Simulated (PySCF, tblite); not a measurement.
# C6H14Si: changes of charge

Aim: compute the changes of charge of C6H14Si (`C=CC[Si](C)(C)C`).

Programs: tblite 0.8.0 and PySCF 2.14.0, with routines of our own; each step states its level. All values are computed. Atoms count from 0.

### Step 1. The system as given

21 atoms, charge 0, multiplicity 1; geometry from: start built from the parent or by distance geometry.

### Step 2. Geometry optimisation with GFN2-xTB

The job: settings as JSON, then the geometry in Å.

```
{"job": {"kind": "relax", "xc": "GFN2-xTB", "basis": "xTB"}, "charge": 0, "multiplicity": 1}
C      2.667500    -0.203800    -1.699700
C      1.970200     0.432000    -0.738300
C      1.271600    -0.301500     0.391000
Si    -0.638500    -0.010700     0.370900
C     -1.377500    -0.976900     1.847000
C     -1.027700     1.799300     0.576800
C     -1.368200    -0.656800    -1.223800
H      2.710400    -1.271400    -1.752400
H      3.180000     0.364700    -2.460400
H      1.969400     1.509700    -0.687800
H      1.430800    -1.377600     0.330900
H      1.641400     0.045000     1.349600
H     -0.967600    -0.616600     2.799300
H     -2.452300    -0.843200     1.859600
H     -1.168000    -2.025200     1.744900
H     -0.578900     2.194200     1.526700
H     -2.096100     1.972600     0.633100
H     -0.622400     2.362100    -0.261000
H     -2.458800    -0.542200    -1.203500
H     -1.127100    -1.720200    -1.339900
H     -0.976100    -0.099300    -2.064000
```

The run is started by

```
$ OMP_NUM_THREADS=1 python redox_run.py task.json out
```

This one command runs all jobs of the session in turn.

Log:

```text
step      E/eV     max force
  0    -589.17775    1.736
  1    -589.25689    1.404
  2    -589.28004    0.393
  3    -589.29190    0.304
  4    -589.30679    0.181
  5    -589.31134    0.175
  6    -589.31977    0.210
  7    -589.32361    0.174
  8    -589.32553    0.081
  9    -589.32620    0.070
 10    -589.32664    0.050
 11    -589.32692    0.033
 12    -589.32712    0.029
 13    -589.32726    0.028
 14    -589.32739    0.027
 15    -589.32755    0.031
 16    -589.32776    0.044
 17    -589.32807    0.046
 18    -589.32845    0.052
 19    -589.32882    0.047
 20    -589.32917    0.045
 21    -589.32950    0.049
 22    -589.32981    0.041
 23    -589.33004    0.034
 24    -589.33020    0.035
 25    -589.33034    0.034
 26    -589.33050    0.039
 27    -589.33067    0.043
 28    -589.33084    0.038
 29    -589.33101    0.031
 30    -589.33120    0.039
 31    -589.33142    0.040
 32    -589.33166    0.045
 33    -589.33187    0.041
 34    -589.33206    0.030
 35    -589.33229    0.039
 36    -589.33255    0.039
 37    -589.33282    0.042
 38    -589.33302    0.041
 39    -589.33316    0.037
 40    -589.33330    0.031
 41    -589.33347    0.035
 42    -589.33363    0.030
 43    -589.33375    0.026
 44    -589.33384    0.022
 45    -589.33395    0.033
 46    -589.33410    0.042
 47    -589.33426    0.034
 48    -589.33443    0.029
 49    -589.33459    0.028
 50    -589.33480    0.045
 51    -589.33504    0.045
 52    -589.33529    0.033
 53    -589.33548    0.026
 54    -589.33564    0.035
 55    -589.33579    0.044
 56    -589.33595    0.034
 57    -589.33608    0.021
 58    -589.33617    0.022
 59    -589.33625    0.025
 60    -589.33633    0.022
 61    -589.33638    0.013
 62    -589.33640    0.010
```

Along the way: (not every step is listed)

| step | energy from step 0 (eV) | largest force (eV/Å) |
| --- | --- | --- |
| 0 | 0.0000 | 1.7358 |
| 1 | -0.0791 | 1.4043 |
| 2 | -0.1023 | 0.3928 |
| 3 | -0.1142 | 0.3043 |
| 4 | -0.1290 | 0.1812 |
| 5 | -0.1336 | 0.1749 |
| 6 | -0.1420 | 0.2098 |
| 7 | -0.1459 | 0.1738 |
| 8 | -0.1478 | 0.0807 |
| 12 | -0.1494 | 0.0292 |
| 16 | -0.1500 | 0.0437 |
| 20 | -0.1514 | 0.0451 |
| 24 | -0.1525 | 0.0351 |
| 28 | -0.1531 | 0.0382 |
| 32 | -0.1539 | 0.0453 |
| 36 | -0.1548 | 0.0394 |
| 40 | -0.1556 | 0.0311 |
| 44 | -0.1561 | 0.0224 |
| 48 | -0.1567 | 0.0289 |
| 52 | -0.1575 | 0.0328 |
| 56 | -0.1582 | 0.0341 |
| 57 | -0.1583 | 0.0207 |
| 58 | -0.1584 | 0.0222 |
| 59 | -0.1585 | 0.0245 |
| 60 | -0.1586 | 0.0216 |
| 61 | -0.1586 | 0.0132 |
| 62 | -0.1587 | 0.0102 |

Distances of close pairs at the start and the end, largest changes first:

| bond | before (Å) | after (Å) | change (Å) |
| --- | --- | --- | --- |
| Si3–C5 | 1.863 | 1.908 | +0.046 |
| Si3–C6 | 1.869 | 1.906 | +0.037 |
| C5–H15 | 1.122 | 1.086 | -0.036 |
| C1–C2 | 1.517 | 1.486 | -0.031 |
| C0–C1 | 1.347 | 1.321 | -0.026 |
| C4–H12 | 1.098 | 1.086 | -0.012 |
| C4–H14 | 1.074 | 1.086 | +0.012 |
| C6–H18 | 1.097 | 1.086 | -0.011 |

The end geometry stands in the next job.

### Step 3. Harmonic vibrations with GFN2-xTB

The job: settings as JSON, then the geometry in Å.

```
{"job": {"kind": "ir", "xc": "GFN2-xTB", "basis": "xTB"}, "charge": 0, "multiplicity": 1}
C      2.476997    -0.178499    -1.731795
C      1.978812     0.411195    -0.659622
C      1.303536    -0.291936     0.461602
Si    -0.603628    -0.029337     0.409844
C     -1.393931    -0.994808     1.853728
C     -0.997530     1.830845     0.572914
C     -1.269276    -0.679941    -1.253433
H      2.446739    -1.249116    -1.853872
H      2.939120     0.378388    -2.529235
H      2.023299     1.488949    -0.568236
H      1.525912    -1.358034     0.417424
H      1.688756     0.085380     1.409594
H     -1.016384    -0.661883     2.815488
H     -2.471410    -0.864444     1.863689
H     -1.194289    -2.058979     1.774416
H     -0.552879     2.259137     1.466400
H     -2.068343     2.003060     0.626125
H     -0.620267     2.386912    -0.280044
H     -2.339457    -0.521087    -1.344039
H     -1.085486    -1.744141    -1.364622
H     -0.788130    -0.177774    -2.087267
```

Log:

```text
mode    cm-1     km/mol
  1      33.2      0.08
  2      69.3      0.04
  3      89.0      0.00
  4     103.9      0.00
  5     111.2      0.01
  6     130.9      0.28
  7     152.8      0.05
  8     174.6      2.22
  9     192.7      7.04
 10     200.1      7.05
 11     273.2      6.77
 12     406.7      3.59
 13     561.0      8.59
 14     646.8     13.65
 15     730.3      8.06
 16     732.1      7.50
 17     742.0     11.56
 18     765.4      3.12
 19     776.5      0.02
 20     794.0      2.06
 21     798.6      0.48
 22     855.4    197.25
 23     862.8    231.61
 24     871.9    283.19
 25     880.2     11.54
 26     956.7     27.03
 27    1023.2      7.98
 28    1056.6     27.53
 29    1183.1     57.98
 30    1212.3     15.25
 31    1300.3      8.33
 32    1372.7     18.19
 33    1373.3     16.18
 34    1377.3      4.60
 35    1415.5     11.58
 36    1467.2      1.68
 37    1483.2      0.06
 38    1484.8      0.04
 39    1486.3      0.04
 40    1489.6      0.31
 41    1491.9      0.30
 42    1492.3      0.57
 43    1711.1     40.06
 44    2974.6     41.04
 45    2991.8     27.24
 46    3038.9     14.10
 47    3040.6      7.35
 48    3041.4     13.44
 49    3042.1     14.31
 50    3043.2      1.38
 51    3043.9     20.41
 52    3047.3     15.18
 53    3048.2     60.76
 54    3049.4     74.03
 55    3050.7     84.39
 56    3095.3     28.97
 57    3119.7     68.56
ZPE 472.280  H(298)-E 506.053  G(298)-E 376.265 kJ/mol  S 435.31 J/(mol K)
```

The strongest bands and the atoms that carry them (share of the mass-weighted mode):

| cm⁻¹ | km/mol | atoms |
| --- | --- | --- |
| 855 | 197.2 | Si3 22 %, H20 18 %, H17 17 % |
| 863 | 231.6 | Si3 22 %, H14 12 %, H12 12 % |
| 872 | 283.2 | Si3 16 %, H13 12 %, H18 11 %, H16 11 % |
| 1183 | 58.0 | H11 36 %, C2 22 %, C1 19 % |
| 3048 | 60.8 | H12 29 %, H18 20 %, H20 17 % |
| 3049 | 74.0 | H13 47 %, H9 15 % |
| 3051 | 84.4 | H9 52 %, H13 11 % |
| 3120 | 68.6 | H8 62 %, H7 26 % |

### Step 4. Relaxing the molecule at PBE0-D3(BJ)/ma-def2-SVP

Settings changed since step 3:

```diff
@@ -1,2 +1,2 @@
-{"job": {"kind": "ir", "xc": "GFN2-xTB", "basis": "xTB"}, "charge": 0, "multiplicity": 1}
+{"job": {"xc": "PBE0", "basis": "ma-def2-SVP", "d3": "d3bj", "grid": 1, "kind": "geom"}, "charge": 0, "multiplicity": 1}
 C      2.476997    -0.178499    -1.731795
```

Log:

```text
step   0  E = -525.91770338  max force = 0.017095
step   1  E = -525.92146541  max force = 0.002487
step   2  E = -525.92154394  max force = 0.000687
step   3  E = -525.92156389  max force = 0.000630
step   4  E = -525.92157262  max force = 0.000239
optimisation converged
```

Wall time 77 s (1 thread of Arm Neoverse V2, shared host); peak memory 0.88 GiB.

Step by step:

| step | energy from step 0 (eV) | largest force component (eV/Å) |
| --- | --- | --- |
| 0 | 0.0000 | 0.8791 |
| 1 | -0.1024 | 0.1279 |
| 2 | -0.1045 | 0.0353 |
| 3 | -0.1050 | 0.0324 |
| 4 | -0.1053 | 0.0123 |

Close pairs (by a distance rule), those that changed most:

| bond | before (Å) | after (Å) | change (Å) |
| --- | --- | --- | --- |
| Si3–C6 | 1.906 | 1.880 | -0.026 |
| Si3–C5 | 1.908 | 1.883 | -0.026 |
| Si3–C4 | 1.908 | 1.883 | -0.025 |
| C2–Si3 | 1.926 | 1.905 | -0.021 |
| C0–H7 | 1.078 | 1.095 | +0.017 |
| C0–C1 | 1.321 | 1.338 | +0.017 |
| C4–H13 | 1.085 | 1.102 | +0.016 |
| C4–H14 | 1.086 | 1.102 | +0.016 |

The next job starts from the end point, and lists it.

| at the end point | value |
| --- | --- |
| point group (found at 0.08 Å tolerance) | C1 |
| rotational constants (GHz, main isotopes) | 2.892, 1.273, 1.251 |
| dipole moment (D) | 0.74 |

### Step 5. Single point (C₆H₁₄Si): wB97X-D3(BJ)/ma-def2-TZVP

Geometry: PBE0-D3(BJ)/ma-def2-SVP.

The job: settings as JSON, then the geometry in Å.

```
{"job": {"kind": "sp", "xc": "wB97X", "basis": "ma-def2-TZVP", "d3": "d3bj", "grid": 2}, "charge": 0, "multiplicity": 1}
C      2.481470    -0.179929    -1.752444
C      1.987459     0.394452    -0.649607
C      1.274393    -0.300954     0.457902
Si    -0.610140    -0.029460     0.403941
C     -1.374514    -0.857746     1.912160
C     -0.973187     1.817820     0.434355
C     -1.292077    -0.794659    -1.171545
H      2.426908    -1.262522    -1.908034
H      2.960874     0.411481    -2.536379
H      2.076203     1.484814    -0.553862
H      1.458600    -1.388539     0.425451
H      1.629781     0.060325     1.439148
H     -0.967472    -0.441651     2.847323
H     -2.467052    -0.717571     1.929756
H     -1.176252    -1.941407     1.911137
H     -0.543225     2.293533     1.330322
H     -2.058897     2.004146     0.445167
H     -0.556433     2.322900    -0.450928
H     -2.380787    -0.644710    -1.246312
H     -1.097830    -1.878491    -1.204795
H     -0.822931    -0.341997    -2.058922
```

Log:

```text
coarse grid: 16824 points
cycle   1  E = -526.8353559413  dE =  5.402e-01  |g| = 3.618e-01  |ddm| = 3.291e+00
cycle   2  E = -526.8629081065  dE = -2.755e-02  |g| = 2.032e-01  |ddm| = 7.402e-01
cycle   3  E = -526.8722781694  dE = -9.370e-03  |g| = 3.556e-02  |ddm| = 1.872e-01
cycle   4  E = -526.8726940921  dE = -4.159e-04  |g| = 1.149e-02  |ddm| = 8.848e-02
cycle   5  E = -526.8727253288  dE = -3.124e-05  |g| = 3.619e-03  |ddm| = 1.792e-02
cycle   6  E = -526.8727297939  dE = -4.465e-06  |g| = 7.952e-04  |ddm| = 1.115e-02
final grid: 154384 points
cycle   7  E = -526.8523528884  dE = -5.947e-05  |g| = 3.454e-03  |ddm| = 9.157e-02
cycle   8  E = -526.8523547550  dE = -1.867e-06  |g| = 2.150e-03  |ddm| = 9.842e-03
cycle   9  E = -526.8523557915  dE = -1.036e-06  |g| = 2.972e-04  |ddm| = 2.382e-03
cycle  10  E = -526.8523558159  dE = -2.438e-08  |g| = 1.704e-04  |ddm| = 9.922e-04
cycle  11  E = -526.8523558229  dE = -6.938e-09  |g| = 3.370e-05  |ddm| = 2.498e-04
converged SCF energy = -526.8523558229
```

Run time: 31 s. Hardware: 1 thread of Arm Neoverse V2, shared host; peak memory 1.6 GiB.

### Step 6. Single point (C₆H₁₄Si+ (doublet)): wB97X-D3(BJ)/ma-def2-TZVP

Geometry: PBE0-D3(BJ)/ma-def2-SVP, that of another charge or spin state.

Settings changed since step 5:

```diff
@@ -1,2 +1,2 @@
-{"job": {"kind": "sp", "xc": "wB97X", "basis": "ma-def2-TZVP", "d3": "d3bj", "grid": 2}, "charge": 0, "multiplicity": 1}
+{"job": {"kind": "sp", "xc": "wB97X", "basis": "ma-def2-TZVP", "d3": "d3bj", "grid": 2}, "charge": 1, "multiplicity": 2}
 C      2.481470    -0.179929    -1.752444
```

Log:

```text
final grid: 154384 points
cycle   1  E = -526.5092659723  dE = -2.994e-02  |g| = 1.703e-01  |ddm| = 6.283e-01
cycle   2  E = -526.5178321915  dE = -8.566e-03  |g| = 1.149e-01  |ddm| = 2.564e-01
cycle   3  E = -526.5245967814  dE = -6.765e-03  |g| = 1.248e-02  |ddm| = 1.105e-01
cycle   4  E = -526.5247608550  dE = -1.641e-04  |g| = 6.680e-03  |ddm| = 1.736e-02
cycle   5  E = -526.5248591747  dE = -9.832e-05  |g| = 2.532e-03  |ddm| = 1.733e-02
cycle   6  E = -526.5248772815  dE = -1.811e-05  |g| = 1.491e-03  |ddm| = 6.246e-03
cycle   7  E = -526.5248821797  dE = -4.898e-06  |g| = 5.615e-04  |ddm| = 4.072e-03
cycle   8  E = -526.5248830482  dE = -8.685e-07  |g| = 2.889e-04  |ddm| = 1.854e-03
cycle   9  E = -526.5248833090  dE = -2.608e-07  |g| = 1.582e-04  |ddm| = 9.364e-04
cycle  10  E = -526.5248834214  dE = -1.124e-07  |g| = 9.863e-05  |ddm| = 6.311e-04
cycle  11  E = -526.5248834597  dE = -3.824e-08  |g| = 4.357e-05  |ddm| = 4.266e-04
cycle  12  E = -526.5248834704  dE = -1.070e-08  |g| = 1.775e-05  |ddm| = 2.754e-04
cycle  13  E = -526.5248834714  dE = -1.084e-09  |g| = 6.310e-06  |ddm| = 1.040e-04
converged SCF energy = -526.5248834714
```

Wall time 74 s (1 thread of Arm Neoverse V2, shared host); peak memory 1.8 GiB.

### Step 7. Optimising the geometry with GFN2-xTB

This step treats C6H14Si+ (doublet), labelled `C=C[CH2+].C[Si](C)C` (the label fixes atoms and charge, not where charge and spin sit).

The job: settings as JSON, then the geometry in Å.

```
{"job": {"kind": "relax", "xc": "GFN2-xTB", "basis": "xTB"}, "charge": 1, "multiplicity": 2}
C      2.497700    -0.186000    -1.757700
C      1.976700     0.403100    -0.672600
C      1.291800    -0.308600     0.461100
Si    -0.612600    -0.014800     0.383300
C     -1.377700    -0.861600     1.923500
C     -0.984200     1.816100     0.425600
C     -1.291700    -0.788800    -1.182600
H      2.438400    -1.253500    -1.903000
H      2.969900     0.404600    -2.537600
H      2.066800     1.482100    -0.548600
H      1.451700    -1.392500     0.418600
H      1.621300     0.053600     1.439000
H     -0.978600    -0.439300     2.863900
H     -2.459600    -0.719500     1.920900
H     -1.183700    -1.924500     1.911600
H     -0.549600     2.295400     1.351300
H     -2.057700     2.010300     0.448200
H     -0.560000     2.311500    -0.454400
H     -2.382900    -0.638800    -1.237900
H     -1.088500    -1.875600    -1.195900
H     -0.830500    -0.329500    -2.053800
```

Log:

```text
step      E/eV     max force
  0    -576.50763    2.226
  1    -576.66997    1.287
  2    -576.75726    0.639
  3    -576.78848    0.462
  4    -576.80865    0.215
  5    -576.81954    0.267
  6    -576.83229    0.232
  7    -576.84202    0.217
  8    -576.85004    0.206
  9    -576.85598    0.143
 10    -576.86033    0.213
 11    -576.86368    0.203
 12    -576.86644    0.135
 13    -576.86948    0.125
 14    -576.87368    0.139
 15    -576.87894    0.181
 16    -576.88412    0.201
 17    -576.88857    0.183
 18    -576.89251    0.140
 19    -576.89558    0.117
 20    -576.89773    0.085
 21    -576.89930    0.085
 22    -576.90046    0.070
 23    -576.90136    0.063
 24    -576.90222    0.067
 25    -576.90325    0.078
 26    -576.90452    0.101
 27    -576.90580    0.098
 28    -576.90682    0.091
 29    -576.90768    0.065
 30    -576.90852    0.070
 31    -576.90915    0.077
 32    -576.90953    0.062
 33    -576.90978    0.053
 34    -576.91007    0.056
 35    -576.91054    0.088
 36    -576.91122    0.104
 37    -576.91194    0.084
 38    -576.91246    0.050
 39    -576.91278    0.050
 40    -576.91310    0.049
 41    -576.91350    0.052
 42    -576.91387    0.047
 43    -576.91413    0.033
 44    -576.91433    0.034
 45    -576.91454    0.035
 46    -576.91479    0.042
 47    -576.91504    0.057
 48    -576.91529    0.064
 49    -576.91557    0.058
 50    -576.91592    0.055
 51    -576.91626    0.047
 52    -576.91648    0.038
 53    -576.91661    0.031
 54    -576.91673    0.029
 55    -576.91688    0.035
 56    -576.91704    0.031
 57    -576.91716    0.025
 58    -576.91724    0.022
 59    -576.91731    0.021
 60    -576.91738    0.025
 61    -576.91742    0.017
 62    -576.91745    0.012
 63    -576.91747    0.010
```

Along the way: (not every step is listed)

| step | energy from step 0 (eV) | largest force (eV/Å) |
| --- | --- | --- |
| 0 | 0.0000 | 2.2260 |
| 1 | -0.1623 | 1.2869 |
| 2 | -0.2496 | 0.6387 |
| 3 | -0.2809 | 0.4619 |
| 4 | -0.3010 | 0.2152 |
| 5 | -0.3119 | 0.2671 |
| 6 | -0.3247 | 0.2320 |
| 7 | -0.3344 | 0.2170 |
| 8 | -0.3424 | 0.2064 |
| 13 | -0.3619 | 0.1245 |
| 18 | -0.3849 | 0.1401 |
| 23 | -0.3937 | 0.0630 |
| 28 | -0.3992 | 0.0906 |
| 33 | -0.4022 | 0.0526 |
| 38 | -0.4048 | 0.0502 |
| 43 | -0.4065 | 0.0333 |
| 48 | -0.4077 | 0.0641 |
| 53 | -0.4090 | 0.0310 |
| 58 | -0.4096 | 0.0220 |
| 59 | -0.4097 | 0.0211 |
| 60 | -0.4098 | 0.0247 |
| 61 | -0.4098 | 0.0166 |
| 62 | -0.4098 | 0.0124 |
| 63 | -0.4098 | 0.0099 |

Distances of close pairs at the start and the end, largest changes first:

| bond | before (Å) | after (Å) | change (Å) |
| --- | --- | --- | --- |
| C2–Si3 | 1.928 | 2.187 | +0.259 |
| C1–C2 | 1.504 | 1.419 | -0.085 |
| C5–H15 | 1.129 | 1.088 | -0.042 |
| Si3–C5 | 1.869 | 1.895 | +0.026 |
| Si3–C6 | 1.874 | 1.896 | +0.022 |
| Si3–C4 | 1.917 | 1.897 | -0.020 |
| C4–H12 | 1.105 | 1.088 | -0.018 |
| C6–H19 | 1.106 | 1.088 | -0.018 |

The next job starts from the end point, and lists it.

### Step 8. Infrared spectrum with GFN2-xTB

The job: settings as JSON, then the geometry in Å.

```
{"job": {"kind": "ir", "xc": "GFN2-xTB", "basis": "xTB"}, "charge": 1, "multiplicity": 2}
C      2.286790    -0.188291    -1.718962
C      1.947431     0.401092    -0.546291
C      1.341462    -0.296554     0.530298
Si    -0.815698     0.020322     0.358157
C     -1.312332    -0.906110     1.937016
C     -0.941399     1.910360     0.396413
C     -1.230058    -0.828965    -1.285262
H      2.078851    -1.229700    -1.906420
H      2.811217     0.351282    -2.488920
H      2.149161     1.455182    -0.408401
H      1.396336    -1.375587     0.487997
H      1.494255     0.116796     1.516239
H     -0.877674    -0.466444     2.831833
H     -2.392692    -0.872178     2.057291
H     -1.025666    -1.955072     1.910056
H     -0.434361     2.343987     1.255682
H     -1.985487     2.208842     0.460556
H     -0.532524     2.371572    -0.499809
H     -2.301851    -0.779165    -1.464602
H     -0.958430    -1.882436    -1.286679
H     -0.740280    -0.355211    -2.133299
```

Log:

```text
mode    cm-1     km/mol
  1      36.2      0.03
  2      93.6      0.04
  3      99.5      0.09
  4     109.8      0.01
  5     115.2      0.29
  6     123.8      0.07
  7     125.6      0.15
  8     170.2      6.17
  9     172.8      6.67
 10     188.9      3.38
 11     195.3     50.81
 12     249.4     26.33
 13     423.3      1.59
 14     533.0      2.50
 15     630.3      7.37
 16     718.1      1.53
 17     759.5      3.46
 18     763.8      3.32
 19     775.4      0.96
 20     777.3      1.15
 21     781.4      0.13
 22     861.9    261.01
 23     864.6    172.96
 24     866.3    189.45
 25     892.1     11.36
 26     927.2      9.34
 27     959.1     15.13
 28    1017.4     22.76
 29    1040.5      6.20
 30    1208.4      0.22
 31    1271.8      6.00
 32    1347.9     29.16
 33    1352.2     13.56
 34    1355.1     40.35
 35    1368.0      2.98
 36    1422.4      1.48
 37    1429.1      0.23
 38    1432.2      1.51
 39    1432.9      0.66
 40    1437.3      9.71
 41    1439.1      7.78
 42    1441.8      7.74
 43    1526.5     37.12
 44    3023.1      9.67
 45    3024.3     12.80
 46    3025.0     18.46
 47    3027.2      3.24
 48    3029.1      1.42
 49    3029.3      2.36
 50    3034.7      0.49
 51    3035.2      0.47
 52    3036.1      1.81
 53    3056.5      9.82
 54    3068.6      2.26
 55    3093.7      3.97
 56    3100.0     11.24
 57    3142.7      2.84
ZPE 463.324  H(298)-E 498.653  G(298)-E 364.000 kJ/mol  S 451.63 J/(mol K)
```

The strongest bands and the atoms that carry them (share of the mass-weighted mode):

| cm⁻¹ | km/mol | atoms |
| --- | --- | --- |
| 195 | 50.8 | Si3 54 % |
| 249 | 26.3 | C2 51 %, H7 12 % |
| 862 | 261.0 | H18 14 %, H13 13 %, H16 13 %, H15 10 % |
| 865 | 173.0 | Si3 21 %, H17 20 %, H20 15 % |
| 866 | 189.4 | Si3 23 %, H14 17 %, H19 13 %, H12 12 % |
| 1348 | 29.2 | H13 21 %, H14 20 %, H12 20 %, C4 13 % |
| 1355 | 40.4 | H8 15 %, H7 14 % |
| 1526 | 37.1 | C1 46 %, C0 35 % |

(Part 1 of 3 ends here.)
